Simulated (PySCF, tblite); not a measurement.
# C5H9NP2S, a cluster of ions as drawn: infrared bands, interaction energy, NMR shifts and electronic excitations

Aim: the infrared bands, interaction energy, NMR shifts and electronic excitations of `C#C[PH+](C)CP` with `N#C[S-]`.

Computed with tblite 0.8.0 and PySCF 2.14.0; each step states its level. No surroundings beyond the atoms listed, unless a continuum is named. Atoms count from 0, parts from 1.

## 1. The system as given

18 atoms, charge 0, multiplicity 1; geometry: rigid parts in contact. Parts: 1 = atoms 0–14, `C#C[PH+](C)CP`, charge 1; 2 = atoms 15–17, `N#C[S-]`, charge -1.

## 2. Search for minima with GFN2-xTB

Job settings and geometry (Å):

```
{"job": {"kind": "dock", "xc": "GFN2-xTB", "basis": "xTB"}, "charge": 0, "multiplicity": 1, "parts": [{"atoms": "0-14", "charge": 1, "multiplicity": 1}, {"atoms": "15-17", "charge": -1, "multiplicity": 1}]}
C     -2.586628    -0.789206     1.745238
C     -1.753904    -0.501489     0.925619
P     -0.525940    -0.076654    -0.235212
C     -0.598193     1.684833    -0.593513
C      1.108083    -0.594998     0.343540
P      2.355355    -0.219742    -1.052029
H     -3.324848    -1.042275     2.454774
H     -0.830779    -0.778135    -1.383917
H     -1.592158     1.945112    -0.960048
H      0.149510     1.936289    -1.347340
H     -0.395111     2.247702     0.319694
H      1.090715    -1.649634     0.629875
H      1.357326     0.003653     1.226481
H      2.112711    -1.419728    -1.724427
H      3.433861    -0.745727    -0.348735
S      3.713995     2.531520    -0.087763
C      2.439160     3.495605    -0.350374
N      1.523157     4.188367    -0.539066
```

Method: GFN2-xTB search for minima from random contacts, gas phase.

Command:

```bash
OMP_NUM_THREADS=1 python cluster_run.py task.json out
```

The driver reads the jobs from task.json and runs them one after another.

Output:

```text
step      E/eV     max force
  0    -715.91800    0.723
  1    -715.92505    1.419
  2    -715.94595    0.460
  3    -715.95837    0.455
  4    -715.97340    1.489
  5    -715.99737    0.881
  6    -716.02490    0.866
  7    -716.06985    1.316
  8    -716.10404    1.164
  9    -716.17090    1.135
 10    -716.23325    1.487
 11    -716.28255    1.492
 12    -716.32625    0.435
 13    -716.33941    0.304
 14    -716.35324    0.396
 15    -716.36493    0.499
 16    -716.37825    0.397
 17    -716.39450    0.388
 18    -716.40470    0.271
 19    -716.41691    0.305
 20    -716.43117    0.548
 21    -716.44075    0.282
 22    -716.44580    0.151
 23    -716.44932    0.152
 24    -716.45315    0.197
 25    -716.45647    0.136
 26    -716.45883    0.126
 27    -716.46073    0.136
 28    -716.46263    0.193
 29    -716.46427    0.145
 30    -716.46545    0.063
 31    -716.46646    0.111
 32    -716.46772    0.165
 33    -716.46940    0.194
 34    -716.47117    0.140
 35    -716.47269    0.096
 36    -716.47407    0.119
 37    -716.47558    0.184
 38    -716.47702    0.187
 39    -716.47802    0.081
 40    -716.47877    0.067
 41    -716.47977    0.125
 42    -716.48138    0.183
 43    -716.48321    0.196
 44    -716.48440    0.114
 45    -716.48501    0.052
 46    -716.48553    0.105
 47    -716.48640    0.164
 48    -716.48773    0.200
 49    -716.48914    0.142
 50    -716.49016    0.077
 51    -716.49096    0.093
 52    -716.49215    0.145
 53    -716.49409    0.170
 54    -716.49632    0.143
 55    -716.49793    0.121
 56    -716.49908    0.078
 57    -716.50025    0.124
 58    -716.50184    0.170
 59    -716.50389    0.160
 60    -716.50571    0.099
 61    -716.50705    0.096
 62    -716.50835    0.108
 63    -716.51023    0.163
 64    -716.51272    0.152
 65    -716.51464    0.159
 66    -716.51561    0.191
 67    -716.51664    0.064
 68    -716.51720    0.053
 69    -716.51789    0.092
 70    -716.51888    0.062
 71    -716.51941    0.162
 72    -716.51996    0.062
 73    -716.52050    0.091
 74    -716.52127    0.122
 75    -716.52230    0.105
 76    -716.52374    0.097
 77    -716.52552    0.132
 78    -716.52747    0.173
 79    -716.52956    0.249
 80    -716.53175    0.136
 81    -716.53437    0.155
 82    -716.53729    0.243
 83    -716.54138    0.321
 84    -716.54547    0.234
 85    -716.54829    0.224
 86    -716.55000    0.234
 87    -716.55194    0.142
 88    -716.55401    0.080
 89    -716.55520    0.074
 90    -716.55614    0.066
 91    -716.55702    0.093
 92    -716.55803    0.082
 93    -716.55946    0.084
 94    -716.56110    0.095
 95    -716.56272    0.091
 96    -716.56428    0.124
 97    -716.56620    0.128
 98    -716.56913    0.116
 99    -716.57253    0.165
100    -716.57319    0.283
101    -716.57843    0.133
102    -716.58142    0.115
103    -716.58469    0.124
104    -716.58739    0.125
105    -716.58993    0.149
106    -716.59229    0.138
107    -716.59451    0.128
108    -716.59627    0.094
109    -716.59765    0.086
110    -716.59862    0.072
111    -716.59931    0.060
112    -716.60025    0.078
113    -716.60119    0.083
114    -716.60189    0.053
115    -716.60233    0.043
116    -716.60266    0.048
117    -716.60298    0.050
118    -716.60330    0.047
119    -716.60356    0.044
120    -716.60376    0.044
121    -716.60390    0.042
122    -716.60404    0.030
123    -716.60420    0.029
124    -716.60440    0.043
125    -716.60459    0.055
126    -716.60480    0.053
127    -716.60505    0.041
128    -716.60537    0.045
129    -716.60576    0.073
130    -716.60619    0.069
131    -716.60665    0.065
132    -716.60714    0.046
133    -716.60758    0.045
134    -716.60795    0.050
135    -716.60842    0.055
136    -716.60906    0.072
137    -716.60976    0.060
138    -716.61032    0.050
139    -716.61073    0.068
140    -716.61116    0.054
141    -716.61179    0.129
142    -716.61275    0.086
143    -716.61411    0.085
144    -716.61550    0.102
145    -716.61713    0.113
146    -716.61955    0.131
147    -716.62344    0.154
148    -716.62323    0.320
149    -716.63077    0.205
150    -716.64498    0.287
151    -716.65470    0.465
152    -716.64431    1.214
153    -716.63547    0.697
154    -716.63725    0.577
155    -716.63690    0.771
156    -716.63566    0.515
157    -716.63617    0.629
158    -716.63574    0.562
159    -716.63673    0.789
160    -716.63758    0.951
161    -716.64229    1.452
162    -716.65107    1.863
163    -716.66312    2.747
164    -716.65539    1.311
165    -716.70674    1.541
166    -716.74590    1.792
167    -716.81700    1.288
168    -716.88041    1.110
169    -717.01237    1.621
170    -717.20622    1.532
171    -717.36972    1.520
172    -717.42833    3.404
173    -717.54618    1.574
174    -717.66297    0.988
175    -717.75643    1.197
176    -717.84535    1.496
177    -717.88470    1.022
178    -717.91357    0.824
179    -717.93359    0.828
180    -717.94988    0.754
181    -717.96275    0.717
182    -717.97109    0.757
183    -717.97576    0.759
184    -717.97898    0.727
185    -717.97926    0.728
186    -717.97890    0.740
187    -717.97986    0.746
188    -717.98042    0.782
189    -717.98248    0.830
190    -717.98542    0.831
191    -717.99064    0.757
192    -717.99845    0.702
193    -718.00915    0.694
194    -718.01928    0.647
195    -718.03174    0.533
196    -718.04639    0.361
197    -718.06200    0.377
198    -718.07445    0.503
199    -718.08627    0.436
200    -718.09922    0.362
201    -718.09922    0.362
202    -718.15147    0.291
203    -718.18740    0.385
204    -718.21811    0.639
205    -718.24304    0.528
206    -718.25811    0.679
207    -718.27401    0.484
208    -718.28453    0.330
209    -718.29395    0.339
210    -718.29981    0.343
211    -718.30284    0.513
212    -718.30411    0.663
213    -718.30510    0.497
214    -718.30457    0.481
215    -718.30852    0.360
216    -718.31361    0.435
217    -718.31401    0.667
218    -718.31702    0.158
219    -718.31752    0.156
220    -718.31598    0.248
221    -718.32101    0.090
222    -718.32120    0.179
223    -718.32380    0.086
224    -718.32507    0.087
225    -718.32571    0.195
226    -718.32511    0.344
227    -718.32606    0.318
228    -718.32726    0.146
229    -718.32764    0.122
230    -718.32787    0.061
231    -718.32819    0.086
232    -718.32837    0.116
233    -718.32863    0.050
234    -718.32896    0.143
235    -718.32919    0.072
236    -718.32930    0.039
237    -718.32934    0.051
238    -718.32942    0.022
239    -718.32947    0.038
240    -718.32954    0.037
241    -718.32960    0.044
242    -718.32964    0.066
243    -718.32965    0.036
244    -718.32970    0.025
245    -718.32977    0.039
246    -718.32986    0.053
247    -718.32991    0.038
248    -718.32997    0.042
249    -718.32998    0.023
250    -718.33000    0.014

distinct minima (kcal/mol above the lowest): 0.00 0.68 4.16 29.80
binding energy -129.847 kcal/mol
```

It took 57 s on 1 thread of Intel Xeon Platinum 8488C, shared host.

Relaxation path: (the energy doesn't fall at every step)

```
step  energy from step 0 (eV)  largest force (eV/Å)
   0                   0.0000                0.7234
  10                  -0.3152                1.4871
  20                  -0.5132                0.5480
  30                  -0.5475                0.0626
  40                  -0.5608                0.0668
  50                  -0.5722                0.0770
  60                  -0.5877                0.0986
  70                  -0.6009                0.0624
  80                  -0.6137                0.1356
  90                  -0.6381                0.0655
 100                  -0.6552                0.2824
 110                  -0.6806                0.0729
 120                  -0.6858                0.0437
 130                  -0.6882                0.0693
 140                  -0.6932                0.0542
 150                  -0.7270                0.2862
 160                  -0.7196                0.9507
 170                  -1.2882                1.5318
 180                  -2.0319                0.7544
 190                  -2.0674                0.8311
 200                  -2.1812                0.3618
 210                  -2.3818                0.3434
 220                  -2.3980                0.2484
 230                  -2.4099                0.0611
 240                  -2.4115                0.0368
 250                  -2.4120                0.0139
```

Close pairs (by a distance rule), those that changed most:

```
   bond  before (Å)  after (Å)  change (Å)
 P2–N17       4.741      1.811      -2.930
  C1–P2       1.742      1.842      +0.099
S15–C16       1.620      1.558      -0.062
  C4–P5       1.909      1.871      -0.038
C16–N17       1.164      1.191      +0.027
  P2–C4       1.809      1.831      +0.021
  P2–C3       1.799      1.819      +0.020
  P2–H7       1.380      1.385      +0.005
```

Bonds that formed: P2–N17.

Contacts between the parts in the structure taken on (a selection, picked against the atoms' radii; other short pairs can be missing):

```
   atoms  distance (Å)  kind (by distance and angle)  angle (°)
P2···N17          1.81              bonding distance          –
```

Minima and a leading contact of each: 0.00 kcal/mol, P2···N17 1.81 Å (bond); 0.68 kcal/mol, P2···N17 1.82 Å (bond); 4.16 kcal/mol, P2···N17 1.85 Å (bond); 29.80 kcal/mol, H7···S15 1.35 Å (bond).

## 3. Harmonic vibrations: GFN2-xTB

Job settings and geometry (Å):

```
{"job": {"kind": "ir", "xc": "GFN2-xTB", "basis": "xTB"}, "charge": 0, "multiplicity": 1, "parts": [{"atoms": "0-14", "charge": 1, "multiplicity": 1}, {"atoms": "15-17", "charge": -1, "multiplicity": 1}]}
C     -2.141646    -1.068629     0.304532
C     -1.223029    -0.352735     0.002239
P      0.203373     0.691196    -0.515509
C     -0.769334     2.224017    -0.400923
C      1.197700     0.194685     0.939169
P      2.115263    -1.305891     0.300891
H     -2.951937    -1.685958     0.568838
H      0.251830    -0.017635    -1.703905
H     -1.481732     2.209845    -1.227332
H     -0.144560     3.112147    -0.468888
H     -1.327624     2.204236     0.535480
H      0.549331    -0.041415     1.785828
H      1.918423     0.975870     1.195944
H      0.978447    -2.114746     0.268258
H      2.491192    -1.776736     1.557311
S      3.815210     3.175367    -1.533722
C      2.572338     2.256387    -1.340633
N      1.622970     1.542660    -1.250106
```

With the program's defaults for keys left out, this is: GFN2-xTB harmonic vibrations, gas phase.

Output:

```text
mode    cm-1     km/mol
  1      19.3      0.05
  2      38.3      0.56
  3      59.3      0.19
  4      86.6      0.87
  5      99.6      1.12
  6     116.2      1.00
  7     137.4      1.77
  8     174.5      6.34
  9     188.3      2.87
 10     310.9     75.55
 11     314.1      6.65
 12     345.6     34.68
 13     370.2     24.18
 14     377.7      9.42
 15     392.3      5.42
 16     429.6     29.30
 17     574.8    307.40
 18     635.9      1.60
 19     651.3      0.33
 20     673.5     24.84
 21     677.0      8.43
 22     693.4     52.16
 23     727.4     24.76
 24     788.4     60.58
 25     821.1    131.70
 26     874.0     44.95
 27     883.9     53.04
 28     915.6    205.08
 29     993.6    105.09
 30    1009.5     91.40
 31    1087.2      5.55
 32    1125.0     19.88
 33    1188.7    113.49
 34    1301.8     11.44
 35    1365.0      3.63
 36    1398.7      2.10
 37    1406.5      0.95
 38    2156.4   1679.85
 39    2188.8      6.05
 40    2276.3     82.75
 41    2326.9    121.66
 42    2343.5     83.97
 43    2931.9      0.42
 44    2944.2     11.78
 45    2978.5      1.60
 46    2983.3      1.98
 47    3012.8     12.79
 48    3352.9      0.77
```

Run time: 4.2 s. Hardware: 1 thread of Intel Xeon Platinum 8488C, shared host; peak memory 0.19 GiB.

The strongest bands and the atoms that carry them:

```
cm⁻¹  km/mol                                  atoms
 575   307.4              P2 46 %, C0 24 %, C1 19 %
 821   131.7    H14 27 %, P2 22 %, H8 15 %, H7 14 %
 916   205.1  H13 18 %, H11 17 %, C4 14 %, H14 12 %
1189   113.5                                H7 91 %
2156  1679.8                     C16 65 %, N17 33 %
2327   121.7                     H14 58 %, H13 32 %
```

Strongest bands of the parts alone (cm⁻¹, km/mol): part 1: 892 (147), 2195 (75), 3335 (83); part 2: 407 (30), 407 (30), 2261 (550).

On forming the cluster at 298.15 K and 1 atm (harmonic, kcal/mol): zero-point energy +1.54, all enthalpy terms beyond the electronic energy +1.38, −TΔS +11.04.

(Part 1 of 4 ends here.)
